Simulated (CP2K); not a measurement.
# GFN1-xTB run of CH5BTe (SMILES BC[TeH])

What is the vertical electron affinity of CH5BTe at GFN1-xTB? 

The calculation is run with CP2K 2026.2.

2 further runs of the same task are left out: 2 set aside as unsound or not needed.

**1. The molecule**

CH5BTe: 8 atoms, total charge 0, spin state singlet. SMILES: `BC[TeH]`. Geometry: a GFN2-xTB relaxation, a rough one for these elements and not checked as a minimum. This is one conformer, not always the lowest.

Bond lengths: B1–C2 1.554 Å, C2–Te3 2.169 Å, B1–H4 1.169 Å, B1–H5 1.171 Å, C2–H6 1.089 Å, C2–H7 1.088 Å, Te3–H8 1.653 Å. Angles: B1–C2–Te3 114.6°, B1–C2–H6 109.6°, B1–C2–H7 110.3°, Te3–C2–H6 108.2°, Te3–C2–H7 108.1°, C2–B1–H4 122.2°, C2–B1–H5 118.5°, C2–Te3–H8 92.1°, H6–C2–H7 105.6°, H4–B1–H5 119.2°.

**2. Energy and gradient at GFN1-xTB**

Input file molecule.xyz:

```xyz
8

B     -0.482580     0.769140    -1.013600
C      0.293720     0.108040     0.159460
Te    -0.596970    -1.718940     0.917510
H     -1.443620     0.288170    -1.474380
H     -0.082960     1.779790    -1.450040
H      1.311100    -0.115960    -0.156210
H      0.391380     0.806740     0.988200
H      0.609930    -1.916990     2.029050
```

Input file calc.inp:

```
&GLOBAL
    PROJECT calc
    RUN_TYPE ENERGY_FORCE
    PRINT_LEVEL MEDIUM
&END GLOBAL

&FORCE_EVAL
    METHOD Quickstep
    &DFT
        &QS
            METHOD XTB
            EPS_DEFAULT 1.0E-10
            &XTB
                GFN_TYPE 1
                CHECK_ATOMIC_CHARGES F
            &END XTB
        &END QS
        &POISSON
            PERIODIC NONE
            POISSON_SOLVER ANALYTIC
        &END POISSON
        &SCF
            SCF_GUESS ATOMIC
            EPS_SCF 1.0E-07
            MAX_SCF 30
            &OT
                MINIMIZER DIIS
                PRECONDITIONER FULL_SINGLE_INVERSE
            &END OT
            &OUTER_SCF
                EPS_SCF 1.0E-07
                MAX_SCF 5
            &END OUTER_SCF
        &END SCF
        &PRINT
            &MOMENTS
                PERIODIC F
                REFERENCE COM
                MAX_MOMENT 1
            &END MOMENTS
            &MO_CUBES
                NLUMO 3
                NHOMO -1
                WRITE_CUBE F
            &END MO_CUBES
            &HIRSHFELD OFF
            &END HIRSHFELD
        &END PRINT
    &END DFT
    &SUBSYS
        &CELL
            ABC 18.8 19.7 19.5
            PERIODIC NONE
        &END CELL
        &TOPOLOGY
            COORD_FILE_NAME molecule.xyz
            COORD_FILE_FORMAT XYZ
            &CENTER_COORDINATES
            &END CENTER_COORDINATES
        &END TOPOLOGY
    &END SUBSYS
    &PRINT
        &FORCES ON
        &END FORCES
    &END PRINT
&END FORCE_EVAL
```

Run with:

```bash
$ OMP_NUM_THREADS=1 cp2k.psmp -i calc.inp > calc.out 2>&1
```

Output:

```text
CP2K| version string:                                       CP2K version 2026.2
[...]
 GLOBAL| Method name                                                        CP2K
[...]
 GLOBAL| Run type                                                   ENERGY_FORCE
[...]
                             - Atoms:                                          8
[...]
                             - Spherical basis functions:                     27
[...]
 Number of electrons:                                                         18
[...]
     1 OT DIIS     0.80E-01    0.0     0.01524812        -9.9299859870 -9.93E+00
[...]
    16 OT DIIS     0.80E-01    0.0     0.00000006        -9.9327774950 -1.03E-13
  *** SCF run converged in    16 steps ***
[...]
 TB_DIPOLE| Moment [Debye]          0.33941176      -0.33036843       0.52749189
 TB_DIPOLE| Derivative [a.u.]       0.00000000       0.00000000       0.00000000
[...]
 ENERGY| Total FORCE_EVAL ( QS ) energy [hartree]             -9.932777494979305
 FORCES| Atomic forces [hartree/bohr]
 FORCES|   Atom     x               y               z               |f|
 FORCES|      1  5.37732660E-03 -5.04287437E-03  8.40482514E-03   1.11797723E-02
 FORCES|      2 -1.78932927E-03  3.27857167E-04 -1.19890160E-03   2.17865890E-03
 FORCES|      3 -1.01936279E-03 -1.96786717E-04 -7.74698966E-04   1.29537021E-03
 FORCES|      4 -6.23456955E-03 -2.49318968E-03 -3.63195149E-03   7.63393240E-03
 FORCES|      5  2.22163029E-03  7.38004876E-03 -3.56164930E-03   8.49035374E-03
 FORCES|      6  5.19821112E-04 -5.25641276E-04 -7.73742775E-04   1.07013580E-03
 FORCES|      7 -3.37771160E-04  8.29289798E-04  3.18616406E-04   9.50435342E-04
 FORCES|      8  1.26225477E-03 -2.78703684E-04  1.21750259E-03   1.77574644E-03
 FORCES| Sum    -1.27068495E-16 -4.74338450E-17  1.23599048E-16
 FORCES| Total atomic force                                       1.83502307E-16
[...]
```

Wall time 0.46 s (1 thread of Arm Neoverse V1, shared host).

**3. The doublet anion at the same level**

molecule.xyz is that of step 2.

Input file molecule.inp:

```
&global
    project molecule
    run_type ENERGY_FORCE
    print_level MEDIUM
&end global
&force_eval
    method Quickstep
    &dft
        charge -1
        multiplicity 2
        lsd T
        &qs
            method XTB
            eps_default 1.0E-10
            &xtb
                gfn_type 1
                check_atomic_charges F
            &end xtb
        &end qs
        &poisson
            periodic NONE
            poisson_solver ANALYTIC
        &end poisson
        # self-consistent field
        &scf
            scf_guess ATOMIC
            eps_scf 1.0E-07
            max_scf 30
            &ot ON
                minimizer DIIS
                preconditioner FULL_ALL
            &end ot
            &outer_scf
                eps_scf 1.0E-07
                max_scf 5
            &end outer_scf
        &end scf
        &print
            &moments
                periodic F
                reference COM
                max_moment 1
            &end moments
            &mo_cubes
                nlumo 5
                nhomo -1
                write_cube F
            &end mo_cubes
            &hirshfeld OFF
            &end hirshfeld
        &end print
    &end dft
    # atoms, cell and kinds
    &subsys
        # vacuum box
        &cell
            abc [angstrom] 18.8 19.7 19.5
            periodic NONE
        &end cell
        &topology
            coord_file_name molecule.xyz
            coord_file_format XYZ
            &center_coordinates
            &end center_coordinates
        &end topology
    &end subsys
    # extra output
    &print
        &forces ON
        &end forces
    &end print
&end force_eval
```

Run with:

```bash
$ OMP_NUM_THREADS=1 cp2k.psmp -i molecule.inp > molecule.out 2>&1
```

Output:

```text
CP2K| version string:                                       CP2K version 2026.2
[...]
 GLOBAL| Method name                                                        CP2K
[...]
 GLOBAL| Run type                                                   ENERGY_FORCE
[...]
                             - Atoms:                                          8
[...]
                             - Spherical basis functions:                     27
[...]
 Number of electrons:                                                         10
[...]
     1 OT DIIS     0.15E+00    0.0     0.01862882       -10.0455083775 -1.00E+01
[...]
    20 OT DIIS     0.15E+00    0.0     0.00000006       -10.0669084255 -8.84E-12
  *** SCF run converged in    20 steps ***
[...]
 TB_DIPOLE| Moment [Debye]         -0.44874873      -8.26264870       6.36726735
 TB_DIPOLE| Derivative [a.u.]       0.00000000       0.00000000       0.00000000
[...]
 ENERGY| Total FORCE_EVAL ( QS ) energy [hartree]            -10.066908425480944
 FORCES| Atomic forces [hartree/bohr]
 FORCES|   Atom     x               y               z               |f|
 FORCES|      1 -1.57015908E-02  5.68986929E-03 -1.71970843E-02   2.39719476E-02
 FORCES|      2  7.60910772E-03  5.65578401E-05  4.77956946E-03   8.98587799E-03
 FORCES|      3 -5.37361035E-03 -4.05643696E-04 -4.28992407E-03   6.88793754E-03
 FORCES|      4 -6.18642524E-03 -3.44549701E-03 -3.49235717E-03   7.89555986E-03
 FORCES|      5  3.42636188E-03  7.57363681E-03 -1.34446976E-03   8.42066085E-03
 FORCES|      6  7.45060146E-03 -7.95141393E-03  3.64698875E-03   1.14907342E-02
 FORCES|      7  2.08548405E-03  9.90900872E-04  1.04880515E-02   1.07391970E-02
 FORCES|      8  6.69007130E-03 -2.50841018E-03  7.40922557E-03   1.02929976E-02
 FORCES| Sum     1.77809156E-16 -1.14058069E-16 -8.23993651E-17
 FORCES| Total atomic force                                       2.26748747E-16
[...]
```

Run time: 0.7 s. Hardware: 1 thread of Arm Neoverse V1, shared host.

**4. Results**

Level: GFN1-xTB.

```
                                                 quantity         value
                             singlet CH5BTe: total energy   -9.93278 Eh
singlet CH5BTe: dipole moment (from atomic charges alone)        0.71 D
                              singlet CH5BTe: HOMO energy      -9.80 eV
                        singlet CH5BTe: dispersion energy  -6.02 kJ/mol
                 singlet CH5BTe: largest force on an atom    0.575 eV/Å
                              doublet anion: total energy  -10.06691 Eh
        doublet anion: HOMO energy (highest over α and β)      -0.87 eV
                         doublet anion: dispersion energy  -6.02 kJ/mol
                  doublet anion: largest force on an atom    1.233 eV/Å
        vertical electron affinity (to the doublet anion)      3.650 eV
```

In words: At fixed nuclei the extra electron is bound by 3.65 eV (84 kcal/mol). The largest force (singlet CH5BTe) is 0.57 eV/Å: the shape isn't a stationary point for this species at this level. A minimal valence basis can't be trusted even for the sign of an electron affinity. xTB total energies overstate such differences by several eV unless an empirical shift is taken off; none is applied here. The dipole (singlet CH5BTe) comes from point charges on the atoms alone, without atomic dipoles, so it is partial.
